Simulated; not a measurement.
# NbPbI: a trial structure relaxed, part 2 of 3

Where does NbPbI go from the start given, EuAgBi type (P6_3/mmc, No. 194)?

DFT PBE, scalar-relativistic, plane waves, PAW. The steps go on from the part before.

## Step 3: Relaxing cell and atoms

Contents of input.yaml:

```yaml
crystal:
  lattice:
    - [4.996422414, 0.0, 0.0]
    - [-2.498211207, 4.3270287386, 0.0]
    - [0.0, 0.0, 8.3382955103]
  atoms:
    - { symbol: Nb, position: [0.0, 0.0, 0.0] }
    - { symbol: Nb, position: [0.0, 0.0, 0.5] }
    - { symbol: Pb, position: [0.3333333333, 0.6666666667, 0.75] }
    - { symbol: Pb, position: [0.6666666667, 0.3333333333, 0.25] }
    - { symbol: I, position: [0.3333333333, 0.6666666667, 0.25] }
    - { symbol: I, position: [0.6666666667, 0.3333333333, 0.75] }
basis:
  ecutwfc: 420
kpoints:
  mp_grid: { grid: [12, 12, 6] }
hamiltonian:
  xc: pbe
scf:
  occupations: { method: gaussian, width: 0.1 }
output:
  forces: true
  stress: true
  eigenvalues: true
  write_density: true
  write_potential: true
  elf: true
  volumetric_format: npy
relax:
  adjacent_minimum: "off"
  f_tol: 0.01
  max_steps: 80
  cell: { stress_tol: 0.05 }
```

The run is started by

```console
$ dft run input.yaml --threads 1 --pin off --max-ram 2560MiB --backend cpu --events-out ev --progress --plain --runs-dir out
```

What it wrote:

```text
Warning: RAYON_NUM_THREADS=1 ignored (pool sized by the plan → 1); use --threads N
Engine: dft, x86_64-unknown-linux-gnu
Pseudopotentials: kind: paw
Pseudopotential: Nb, paw, valence charge 13, recommended cutoff 420 eV (normal), Nb.paw
Pseudopotential: Pb, paw, valence charge 14, recommended cutoff 420 eV (normal), Pb.paw
Pseudopotential: I, paw, valence charge 17, recommended cutoff 420 eV (normal), I.paw
Functional definition: PBE
  parameter kappa = 0.804
  parameter beta = 0.06672455060314922
  exchange = pbe_x(kappa = kappa, mu = beta*pi^2/3)
  correlation = pbe_c(beta = beta)
Crystal: 6 atoms, lattice volume = 180.271 Å³
Basis set: ecut = 420 eV, 3537 PW (Γ), exchange–correlation on 72×72×120 points (8 copies of the dense FFT grid, shifted against one another)
Bands: 53, of which v1, the nominal top of the filled ones, is band 44 counted from 1 (43 counted from 0)
Symmetry: 24 space group operations
Space group: P63/mmc (ITA 194), of the structure as read, at distance tolerance 5.6e-5 Å
k-points: 76 of 864
Non-local potential: Nb, projectors of the file, l = 0: 3, l = 1: 2, l = 2: 2, l = 3: 1
Non-local potential: Pb, projectors of the file, l = 0: 2, l = 1: 2, l = 2: 2, l = 3: 2
Non-local potential: I, projectors of the file, l = 0: 2, l = 1: 2, l = 2: 2, l = 3: 2
PAW form: soft (Blöchl's): semilocal exchange-correlation on the pseudo side does not see the compensation charge
PAW one-centre angular grid: Nb, 590 points (default); XC on 64 Gauss nodes
PAW one-centre angular grid: Pb, 590 points (default); XC on 64 Gauss nodes
PAW one-centre angular grid: I, 590 points (default); XC on 64 Gauss nodes
Initial density: superposition of atomic densities (neutral atoms: chi_scale 0, normalization atom), corrected by the library's trained network
Initial wavefunctions: pseudopotential atomic-orbital guess
Functional: x = pbe(κ = 0.804, μ = 0.2195149727645171), c = pbe(β = 0.06672455060314922)
SCF iter   1: F=—  HF=-47933.100208 eV  |F-HF|=—  |Δ(HF+E_count)|=         —  Δρ=6.53e-3  dr2=7.12e-2  ethr=1.77e-3  ⟨swp⟩=8.2  Hψ=16392  notcnv=0
preconditioner: auto → Kerker (q_TF=auto, 2.421 Å⁻¹)  [metal: Δε(μ)=0.001 eV  Ē_g=10.511 eV  σ=0.100 eV  W_gap=0.01  n_scr=36 (ndim 8)  ℏωp=19.9 eV  f_vac=0.000  D(μ)=11.99/eV (n_scr^D=134)]
SCF iter   2: F=—  HF=-47933.097869 eV  |F-HF|=—  |Δ(HF+E_count)|=   2.34e-3  Δρ=3.82e-3  dr2=2.24e-2  ethr=8.09e-5  ⟨swp⟩=2.0  Hψ=6125  notcnv=0  defer=3
SCF iter   3: F=—  HF=-47933.097984 eV  |F-HF|=—  |Δ(HF+E_count)|=   1.15e-4  Δρ=5.32e-4  dr2=5.33e-4  ethr=2.54e-5  ⟨swp⟩=2.0  Hψ=4513  notcnv=0  defer=3
SCF iter   4: F=—  HF=-47933.098094 eV  |F-HF|=—  |Δ(HF+E_count)|=   1.10e-4  Δρ=1.32e-4  dr2=2.51e-5  ethr=6.06e-7  ⟨swp⟩=2.5  Hψ=6644  notcnv=0  defer=3
SCF iter   5: F=—  HF=-47933.098018 eV  |F-HF|=—  |Δ(HF+E_count)|=   7.68e-5  Δρ=4.93e-5  dr2=3.60e-6  ethr=2.86e-8  ⟨swp⟩=2.2  Hψ=5857  notcnv=0  defer=3
SCF iter   6: F=—  HF=-47933.098019 eV  |F-HF|=—  |Δ(HF+E_count)|=   1.02e-6  Δρ=2.05e-5  dr2=7.39e-7  ethr=4.09e-9  ⟨swp⟩=2.0  Hψ=7365  notcnv=0  defer=3
SCF iter   7: F=-47933.098019 eV  HF=-47933.098019 eV  |F-HF|=2.91e-11  |Δ(HF+E_count)|=   4.29e-8  Δρ=3.55e-6  dr2=2.52e-8  ethr=1.14e-10  ⟨swp⟩=16.0  Hψ=33246  notcnv=0
SCF 1 converged in 7 iterations: F = -47933.098019 eV  dr2 = 2.52e-8
relax step   1: F+E_penalty+E_count = -47933.09801859 eV  Δ(F+E_penalty+E_count) = +0.000e0 eV  max|allowed force component| = 7.556e-17 eV/Å  Δτ_max = 0.0000 Å  P = +0.623 GPa  Ω = 180.271 Å³  (7 SCF iters, dr2 threshold 1.00e-7 eV, accepted)
Crystal: 6 atoms, lattice volume = 180.085 Å³
Basis set: ecut = 420 eV, 3561 PW (Γ), exchange–correlation on 72×72×120 points (8 copies of the dense FFT grid, shifted against one another)
Initial density: handed on by an earlier stage of this run
Initial wavefunctions: those handed on with the density
iter 1 solved again at ethr=4.77e-5 eV; its pass at ethr=3.10e-3 eV (dr2=4.20e-2 eV) is discarded
SCF iter   1: F=—  HF=-47934.177642 eV  |F-HF|=—  |Δ(HF+E_count)|=         —  Δρ=4.03e-3  dr2=4.25e-2  ethr=4.77e-5  ⟨swp⟩=2.0  Hψ=24331  notcnv=0
preconditioner: auto → Kerker (q_TF=auto, 2.421 Å⁻¹)  [metal: Δε(μ)=0.010 eV  Ē_g=10.539 eV  σ=0.100 eV  W_gap=0.06  n_scr=36 (ndim 8)  ℏωp=20.0 eV  f_vac=0.000  D(μ)=11.00/eV (n_scr^D=110)]
SCF iter   2: F=—  HF=-47934.172876 eV  |F-HF|=—  |Δ(HF+E_count)|=   4.77e-3  Δρ=2.62e-3  dr2=1.82e-2  ethr=4.77e-5  ⟨swp⟩=1.1  Hψ=4036  notcnv=0
SCF iter   3: F=—  HF=-47934.169605 eV  |F-HF|=—  |Δ(HF+E_count)|=   3.27e-3  Δρ=5.20e-4  dr2=7.38e-4  ethr=2.07e-5  ⟨swp⟩=2.1  Hψ=5367  notcnv=0
SCF iter   4: F=—  HF=-47934.169680 eV  |F-HF|=—  |Δ(HF+E_count)|=   7.55e-5  Δρ=1.38e-4  dr2=3.01e-5  ethr=8.39e-7  ⟨swp⟩=2.1  Hψ=6334  notcnv=0
SCF iter   5: F=—  HF=-47934.169597 eV  |F-HF|=—  |Δ(HF+E_count)|=   8.31e-5  Δρ=4.54e-5  dr2=3.09e-6  ethr=3.43e-8  ⟨swp⟩=2.0  Hψ=6686  notcnv=0
SCF iter   6: F=-47934.169599 eV  HF=-47934.169599 eV  |F-HF|=8.10e-8  |Δ(HF+E_count)|=   1.75e-6  Δρ=1.13e-5  dr2=3.75e-7  ethr=6.82e-10  ⟨swp⟩=15.8  Hψ=34053  notcnv=0
SCF 2 converged in 6 iterations: F = -47934.169599 eV  dr2 = 3.75e-7
  Residual-converged pass: ⟨swp⟩=1.0  Hψ=4344  notcnv=0  max |occ|·‖R‖ = 7.0e-9 eV (tolerance 1.0e-8 eV)  dr2=3.75e-7  dr2_onsite=9.98e-9  max |Δocc| = 2.2e-10
relax step   2: F+E_penalty+E_count = -47934.16959903 eV  Δ(F+E_penalty+E_count) = -1.072e0 eV  max|allowed force component| = 2.961e-16 eV/Å  Δτ_max = 0.0000 Å  P = -1.665 GPa  Ω = 180.085 Å³  energy of the carried Pulay correction = -2.521e-5 eV  (6 SCF iters, dr2 threshold 6.00e-7 eV, accepted)
Crystal: 6 atoms, lattice volume = 174.437 Å³
Basis set: ecut = 420 eV, 3427 PW (Γ), exchange–correlation on 72×72×120 points (8 copies of the dense FFT grid, shifted against one another)
iter 1 solved again at ethr=7.90e-5 eV; its pass at ethr=3.10e-3 eV (dr2=6.95e-2 eV) is discarded
SCF iter   1: F=—  HF=-47934.993243 eV  |F-HF|=—  |Δ(HF+E_count)|=         —  Δρ=3.85e-3  dr2=6.98e-2  ethr=7.90e-5  ⟨swp⟩=1.4  Hψ=23368  notcnv=0
preconditioner: auto → Kerker (q_TF=auto, 2.434 Å⁻¹)  [metal: Δε(μ)=0.005 eV  Ē_g=10.576 eV  σ=0.100 eV  W_gap=0.03  n_scr=40 (ndim 8)  ℏωp=20.3 eV  f_vac=0.000  D(μ)=11.18/eV (n_scr^D=110)]
SCF iter   2: F=—  HF=-47934.985847 eV  |F-HF|=—  |Δ(HF+E_count)|=   7.40e-3  Δρ=2.50e-3  dr2=3.08e-2  ethr=7.90e-5  ⟨swp⟩=1.0  Hψ=4028  notcnv=0
SCF iter   3: F=—  HF=-47934.979596 eV  |F-HF|=—  |Δ(HF+E_count)|=   6.25e-3  Δρ=4.67e-4  dr2=3.90e-4  ethr=3.50e-5  ⟨swp⟩=2.0  Hψ=4999  notcnv=0
SCF iter   4: F=—  HF=-47934.979535 eV  |F-HF|=—  |Δ(HF+E_count)|=   6.08e-5  Δρ=1.76e-4  dr2=6.09e-5  ethr=4.43e-7  ⟨swp⟩=2.1  Hψ=6582  notcnv=0
SCF iter   5: F=—  HF=-47934.979541 eV  |F-HF|=—  |Δ(HF+E_count)|=   5.66e-6  Δρ=3.29e-5  dr2=2.27e-6  ethr=6.92e-8  ⟨swp⟩=2.0  Hψ=5254  notcnv=0
SCF iter   6: F=-47934.979541 eV  HF=-47934.979541 eV  |F-HF|=1.67e-8  |Δ(HF+E_count)|=   6.39e-7  Δρ=1.00e-5  dr2=2.17e-7  ethr=6.82e-10  ⟨swp⟩=14.9  Hψ=35060  notcnv=0
SCF 3 converged in 6 iterations: F = -47934.979541 eV  dr2 = 2.17e-7
  Residual-converged pass: ⟨swp⟩=1.1  Hψ=4340  notcnv=0  max |occ|·‖R‖ = 7.1e-9 eV (tolerance 1.0e-8 eV)  dr2=2.17e-7  dr2_onsite=1.19e-8  max |Δocc| = 3.0e-10
relax step   3: F+E_penalty+E_count = -47934.97954123 eV  Δ(F+E_penalty+E_count) = -8.099e-1 eV  max|allowed force component| = 3.701e-17 eV/Å  Δτ_max = 0.0000 Å  P = -1.934 GPa  Ω = 174.437 Å³  energy of the carried Pulay correction = +6.798e-4 eV  (6 SCF iters, dr2 threshold 6.00e-7 eV, accepted)
[... from here on, the SCF cycles and remarks between the steps are left out ...]
relax step   4: F+E_penalty+E_count = -47935.66312717 eV  Δ(F+E_penalty+E_count) = -6.836e-1 eV  max|allowed force component| = 2.598e-16 eV/Å  Δτ_max = 0.0000 Å  P = -1.347 GPa  Ω = 167.790 Å³  energy of the carried Pulay correction = +1.551e-3 eV  (6 SCF iters, dr2 threshold 6.00e-7 eV, accepted)
relax step   5: F+E_penalty+E_count = -47936.21154131 eV  Δ(F+E_penalty+E_count) = -5.484e-1 eV  max|allowed force component| = 7.401e-17 eV/Å  Δτ_max = 0.0000 Å  P = -0.270 GPa  Ω = 162.262 Å³  energy of the carried Pulay correction = +2.292e-3 eV  (6 SCF iters, dr2 threshold 6.00e-7 eV, accepted)
relax step   6: F+E_penalty+E_count = -47936.58483936 eV  Δ(F+E_penalty+E_count) = -3.733e-1 eV  max|allowed force component| = 3.547e-17 eV/Å  Δτ_max = 0.0000 Å  P = +1.429 GPa  Ω = 157.858 Å³  energy of the carried Pulay correction = +2.893e-3 eV  (6 SCF iters, dr2 threshold 6.00e-7 eV, accepted)
relax step   7: F+E_penalty+E_count = -47936.66827799 eV  Δ(F+E_penalty+E_count) = -8.344e-2 eV  max|allowed force component| = 1.369e-17 eV/Å  Δτ_max = 0.0000 Å  P = +0.175 GPa  Ω = 165.418 Å³  energy of the carried Pulay correction = +1.750e-3 eV  (6 SCF iters, dr2 threshold 6.00e-7 eV, accepted)
relax step   8: F+E_penalty+E_count = -47936.69670453 eV  Δ(F+E_penalty+E_count) = -2.843e-2 eV  max|allowed force component| = 1.513e-17 eV/Å  Δτ_max = 0.0000 Å  P = -0.768 GPa  Ω = 166.117 Å³  energy of the carried Pulay correction = +1.670e-3 eV  (6 SCF iters, dr2 threshold 6.00e-7 eV, accepted)
relax step   9: F+E_penalty+E_count = -47936.70312687 eV  Δ(F+E_penalty+E_count) = -6.422e-3 eV  max|allowed force component| = 6.264e-18 eV/Å  Δτ_max = 0.0000 Å  P = +0.090 GPa  Ω = 163.607 Å³  energy of the carried Pulay correction = +2.025e-3 eV  (6 SCF iters, dr2 threshold 6.00e-7 eV, accepted)
relax step  10: F+E_penalty+E_count = -47936.70316663 eV  Δ(F+E_penalty+E_count) = -3.976e-5 eV  max|allowed force component| = 1.841e-17 eV/Å  Δτ_max = 0.0000 Å  P = -0.002 GPa  Ω = 163.870 Å³  energy of the carried Pulay correction = +1.988e-3 eV  (6 SCF iters, dr2 threshold 4.58e-8 eV, accepted)
relax step  11: F+E_penalty+E_count = -47936.70750230 eV  Δ(F+E_penalty+E_count) = -4.336e-3 eV  max|allowed force component| = 1.744e-17 eV/Å  Δτ_max = 0.0000 Å  P = +0.061 GPa  Ω = 163.870 Å³  stress off target by 1.01e-1 GPa  SCF on the basis re-selected at this cell (its energy is not comparable with the rows above)  (6 SCF iters)
relax step  12: F+E_penalty+E_count = -47936.70758671 eV  Δ(F+E_penalty+E_count) = -8.441e-5 eV  max|allowed force component| = 1.156e-18 eV/Å  Δτ_max = 0.0000 Å  P = +0.006 GPa  Ω = 164.132 Å³  energy of the carried Pulay correction = -3.658e-5 eV  (6 SCF iters, dr2 threshold 2.56e-8 eV, accepted)
iter 1 solved again at ethr=2.74e-7 eV; its pass at ethr=3.10e-3 eV (dr2=2.41e-4 eV) is discarded
SCF iter   1: F=—  HF=-47936.707447 eV  |F-HF|=—  |Δ(HF+E_count)|=         —  Δρ=1.17e-4  dr2=4.60e-7  ethr=2.74e-7  ⟨swp⟩=3.9  Hψ=27354  notcnv=0
preconditioner: auto → Kerker (q_TF=auto, 2.459 Å⁻¹)  [metal: Δε(μ)=0.004 eV  Ē_g=10.906 eV  σ=0.100 eV  W_gap=0.03  n_scr=40 (ndim 8)  ℏωp=20.9 eV  f_vac=0.000  D(μ)=9.44/eV (n_scr^D=84)]
SCF iter   2: F=—  HF=-47936.707589 eV  |F-HF|=—  |Δ(HF+E_count)|=   1.42e-4  Δρ=5.91e-5  dr2=1.18e-7  ethr=5.23e-10  ⟨swp⟩=2.6  Hψ=6797  notcnv=0
SCF iter   3: F=—  HF=-47936.707626 eV  |F-HF|=—  |Δ(HF+E_count)|=   3.70e-5  Δρ=4.74e-7  dr2=2.40e-10  ethr=1.34e-10  ⟨swp⟩=1.0  Hψ=4029  notcnv=0
iter 4 did not close the SCF: its close was put off for the readings that it lacked (scf_convergence_deferred on its scf_iter line)
SCF iter   4: F=-47936.707626 eV  HF=-47936.707626 eV  |F-HF|=5.09e-11  |Δ(HF+E_count)|=  7.79e-10  Δρ=1.89e-7  dr2=4.90e-11  ethr=1.00e-12  ⟨swp⟩=2.4  Hψ=6179  notcnv=0
iter 5 did not close the SCF: its close was put off for the readings that it lacked (scf_convergence_deferred on its scf_iter line)
SCF iter   5: F=-47936.707626 eV  HF=-47936.707626 eV  |F-HF|=7.28e-12  |Δ(HF+E_count)|=  1.46e-11  Δρ=3.42e-8  dr2=1.88e-12  ethr=1.00e-12  ⟨swp⟩=1.0  Hψ=4028  notcnv=0
iter 6 did not close the SCF: its close was put off for the readings that it lacked (scf_convergence_deferred on its scf_iter line)
SCF iter   6: F=-47936.707626 eV  HF=-47936.707626 eV  |F-HF|=7.28e-12  |Δ(HF+E_count)|=  7.28e-12  Δρ=8.54e-9  dr2=8.77e-14  ethr=1.00e-12  ⟨swp⟩=1.0  Hψ=4028  notcnv=0
iter 7 did not close the SCF: its close was put off for the readings that it lacked (scf_convergence_deferred on its scf_iter line)
SCF iter   7: F=-47936.707626 eV  HF=-47936.707626 eV  |F-HF|=1.46e-11  |Δ(HF+E_count)|=  7.28e-12  Δρ=3.07e-9  dr2=1.21e-14  ethr=1.00e-12  ⟨swp⟩=1.0  Hψ=4028  notcnv=0
SCF iter   8: F=-47936.707626 eV  HF=-47936.707626 eV  |F-HF|=7.28e-12  |Δ(HF+E_count)|=  7.28e-12  Δρ=8.35e-10  dr2=1.17e-15  ethr=1.00e-12  ⟨swp⟩=5.2  Hψ=16290  notcnv=0
SCF 13 converged in 8 iterations: F = -47936.707626 eV  dr2 = 1.17e-15
relax step  13: F+E_penalty+E_count = -47936.70762613 eV  Δ(F+E_penalty+E_count) = -3.941e-5 eV  max|allowed force component| = 1.060e-18 eV/Å  Δτ_max = 0.0000 Å  P = +0.006 GPa  Ω = 164.132 Å³  stress off target by 9.06e-3 GPa  SCF on the basis re-selected at this cell (its energy is not comparable with the rows above)  (8 SCF iters)
basis re-selected at this cell: Δ(F+E_penalty+E_count) = -3.941e-5 eV, ΔP = -0.000 GPa vs the last step (what re-selecting the basis moved, of the pressure what is left beyond the Pulay correction that the steps carried, after the strain that the cell walked since its last selection, with what the two solves' SCF thresholds leave and, on support functions, any second-order correction that the steps lacked; it is no measure of the basis error at this ecutwfc). This SCF's stress stands 9.06e-3 GPa from its target on what of the cell is left free (relax.cell.stress_tol is 5.00e-2 GPa) and its largest allowed force component is 1.06e-18 eV/Å (relax.f_tol is 1.00e-2 eV/Å): within both
SCF converged after 8 iterations
Free energy (F): -47936.707626 eV
Harris-Foulkes:  -47936.707626 eV  (|F-HF|=7.28e-12)
Internal energy: -47936.660411 eV  (E = F + TS)
E sigma→0 (E₀):  -47936.684019 eV
Entropy (-TS):   -0.047215 eV (-7.869 meV/atom)
Fermi energy:    12.587285 eV
--- Per-component energies (eV) ---
  E_band       = -943.261192
  E_kinetic    = 1736.753333
  E_local      = -6933.898558  (includes V_loc(G=0)·N_el)
  E_nonlocal   = 759.775927
  E_hartree    = 3072.658936
  E_xc         = -1044.145243
  E_vxc        = -941.913177  (∫ρ·V_xc dr)
  E_paw        = -36586.389060  (= ΣΔE_a)
  E_vpaw       = -1709.296662  (= ΣTr[D̂ρ^β])
  E_aug_tail   = 0.000073  (compensation charges beyond the density's cutoff)
  E_ewald      = -8941.415819
  E_smearing   = -0.047215  (= −TS)
  E_closure    = -0.000000  (closes the sum)
  Σ components = -47936.707626   (vs F -47936.707626, Δ=0.00e0)
--- Forces (eV/Å), atoms counted from 1 ---
  atom   1  Nb     0.00000000     0.00000000     0.00000000
  atom   2  Nb     0.00000000     0.00000000     0.00000000
  atom   3  Pb     0.00000000     0.00000000     0.00000000
  atom   4  Pb    -0.00000000     0.00000000     0.00000000
  atom   5  I      0.00000000    -0.00000000     0.00000000
  atom   6  I      0.00000000     0.00000000     0.00000000
  max |Σ_I F_I| component: 5.78e-19 eV/Å
--- Stress (GPa, compression-positive) ---
        0.009063       0.000000       0.000000
       -0.000000       0.009063       0.000000
        0.000000       0.000000      -0.000423
  P = ⅓ Tr σ = 0.0059 GPa (0.059 kbar)
--- Band table (eV; the first three rows and the last of 76) ---
  k-point 0: bands = ["-43.0292", "-42.9858", "-34.3835", "-34.3834", "-34.3748", "-34.3748", "-34.3744", "-34.3744", "-34.3731", "-34.3731", "-34.3731", "-34.3731", "-19.1395", "-19.1386", "-19.1386", "-19.0889", "-19.0889", "-18.6797", "-4.8280", "-4.6735", "-4.6028", "-4.6028", "-4.5690", "-4.5690", "-4.5326", "-4.5326", "-4.5294", "-4.5294", "-2.6690", "-1.5401", "4.1377", "4.9165", "5.6302", "6.7812", "6.7812", "7.8863", "8.2495", "8.2495", "10.2152", "10.3674", "10.3674", "11.7220", "11.7220", "12.1780", "12.1780", "13.4159", "13.4159", "13.4278", "14.1128", "14.1569", "14.1569", "15.8295", "16.1549"]
  k-point 1: bands = ["-43.0263", "-42.9887", "-34.3835", "-34.3834", "-34.3747", "-34.3747", "-34.3745", "-34.3745", "-34.3731", "-34.3731", "-34.3731", "-34.3731", "-19.1353", "-19.1353", "-19.1097", "-19.0922", "-19.0922", "-18.7115", "-4.8068", "-4.6692", "-4.6018", "-4.6018", "-4.5733", "-4.5733", "-4.5307", "-4.5307", "-4.5287", "-4.5287", "-2.6224", "-1.6427", "3.8177", "4.5676", "6.3550", "6.8691", "6.8691", "8.1471", "8.1471", "8.4639", "10.4243", "10.4243", "10.4484", "11.3652", "11.3652", "12.5769", "12.5769", "13.2735", "13.3759", "13.3759", "13.9629", "14.1350", "14.1350", "14.9879", "15.3889"]
  k-point 2: bands = ["-43.0184", "-42.9967", "-34.3835", "-34.3834", "-34.3747", "-34.3747", "-34.3745", "-34.3745", "-34.3731", "-34.3731", "-34.3731", "-34.3731", "-19.1262", "-19.1262", "-19.1014", "-19.1014", "-19.0274", "-18.7976", "-4.7547", "-4.6707", "-4.5985", "-4.5985", "-4.5826", "-4.5826", "-4.5277", "-4.5277", "-4.5272", "-4.5272", "-2.4730", "-1.9053", "3.5439", "3.9966", "7.1179", "7.1179", "7.7682", "7.8616", "7.8616", "9.4858", "10.5747", "10.5747", "11.0122", "11.0122", "11.1427", "12.5024", "12.9507", "12.9507", "13.2615", "13.2615", "13.4202", "13.5848", "14.1965", "14.1965", "14.6927"]
  k-point 75: bands = ["-43.0075", "-43.0075", "-34.3834", "-34.3834", "-34.3746", "-34.3746", "-34.3746", "-34.3746", "-34.3731", "-34.3731", "-34.3731", "-34.3731", "-19.1144", "-19.1144", "-19.1144", "-19.1144", "-18.9133", "-18.9133", "-4.6821", "-4.6821", "-4.5893", "-4.5893", "-4.5877", "-4.5877", "-4.5600", "-4.5600", "-4.5233", "-4.5233", "-2.0148", "-2.0148", "2.8180", "2.8180", "6.6317", "6.6317", "8.3680", "8.3680", "10.0478", "10.0478", "11.0283", "11.0283", "11.8899", "11.8899", "12.1756", "12.1756", "12.7063", "12.7063", "12.8744", "12.8744", "13.0056", "13.0056", "13.1647", "13.1647", "14.9329"]
--- Relaxed structure (11 steps of the walk, 11 accepted, 2 SCFs on fresh bases) ---
  F+E_penalty+E_count = -47936.70762613 eV   max|allowed force component| = 1.060e-18 eV/Å   (the final SCF, on the basis selected at the relaxed cell)
  cell:  # Å, volume = 164.1318 Å³
    - [5.556680568688873, 0.0, 0.0]
    - [-2.7783402843444365, 4.812226533199925, 0.0]
    - [0.0, 0.0, 6.1380600652265604]
  atoms:
    - { symbol: Nb, position: [2.798192634735484e-35, 1.4372792866612593e-35, -6.01494940700174e-38] }
    - { symbol: Nb, position: [1.253273920479369e-35, 1.9009177662294075e-35, 0.49999999999999994] }
    - { symbol: Pb, position: [0.33333333333333326, 0.6666666666666665, 0.7499999999999999] }
    - { symbol: Pb, position: [0.6666666666666666, 0.33333333333333326, 0.24999999999999997] }
    - { symbol: I, position: [0.33333333333333326, 0.6666666666666665, 0.24999999999999997] }
    - { symbol: I, position: [0.6666666666666666, 0.33333333333333326, 0.7499999999999999] }
```

It took 2.5 min on 1 thread of AMD EPYC 9R45 (Zen 5), shared host; peak memory 0.86 GiB.

Relaxation path:

```csv
step,E - E(step 1) (eV/cell),largest force component (eV/Å),pressure (GPa),volume (Å³)
1,0.0000,0.0000,0.62,180.27
2,-1.0716,0.0000,-1.66,180.08
3,-1.8815,0.0000,-1.93,174.44
4,-2.5651,0.0000,-1.35,167.79
5,-3.1135,0.0000,-0.27,162.26
6,-3.4868,0.0000,1.43,157.86
7,-3.5703,0.0000,0.17,165.42
8,-3.5987,0.0000,-0.77,166.12
9,-3.6051,0.0000,0.09,163.61
10,-3.6051,0.0000,0.00,163.87
11,-3.6095,0.0000,0.06,163.87
12,-3.6096,0.0000,0.01,164.13
13,-3.6096,0.0000,0.01,164.13
```

Step 1 is the start. Steps 11, 13 each repeat the geometry before them on a plane-wave basis chosen anew, so the energy can jump there without any move.

|  | before | after | change |
| --- | --- | --- | --- |
| a (Å) | 4.996 | 5.557 | +11.2 % |
| b (Å) | 4.996 | 5.557 | +11.2 % |
| c (Å) | 8.338 | 6.138 | -26.4 % |
| volume (Å³/atom) | 30.05 | 27.36 | -9.0 % |
| shortest distance (Å) | 2.885 | 3.069 | +6.4 % |
| space group (0.01 Å) | P6_3/mmc | P6_3/mmc | same |

The run keeps the 24 symmetry operations of the start, so it could not have lowered the symmetry.

Density in a lattice plane of the grid's cell (edges 5.56 and 6.14 Å, at 0.333 of the third edge), which holds Pb and I.

Ten even steps from ' ' (0.07 e/Å³) to '@' (17.57 e/Å³):
```
                                            
                                            
                            ..::..          
                        ..--**##==..        
                        ..++@@@@**::        
                        ..--**##==..        
                            ......          
                                            
                                            
                                            
                                            
                                            
                          ........          
                        ..::----::..        
                        ..--==++--..        
                        ..::----::..        
                          ........          
                                            
                                            
                                            
```
Columns run along the first of these edges and rows up along the second, over one cell in 22 and 20 even steps from the bottom left corner. Atoms in the plane (fractional): Pb at (0.67, 0.25), I at (0.67, 0.75).

ELF in the same plane.

Ten even steps from '0' (0.00) to '9' (0.65):
```
2233333222357888876432
2334443223699999999742
2344543235899877899963
3345554336998633589974
3345554337998457379984
3345554336998633589974
2344543235899877899963
2334443223699999999742
2233333222357899886422
2222222222233444433222
2222222222233333333222
2222222223345555554432
2333333223456544565543
3344443334565200146543
3345544334564100036543
3344443334565200146543
2333333223456543465543
2222222223345566554432
2222222222233333333222
2222222222223333332222
```
Columns run along the first of these edges and rows up along the second, over one cell in 22 and 20 even steps from the bottom left corner. Atoms in the plane (fractional): Pb at (0.67, 0.25), I at (0.67, 0.75).

Both are smooth fields of the valence electrons: close to the nuclei they are not physical.

Maxima of ELF outside the ion cores: 0.66 beside I, off the lines to its neighbours, 1.2 Å from I.

(Part 2 of 3 ends here.)
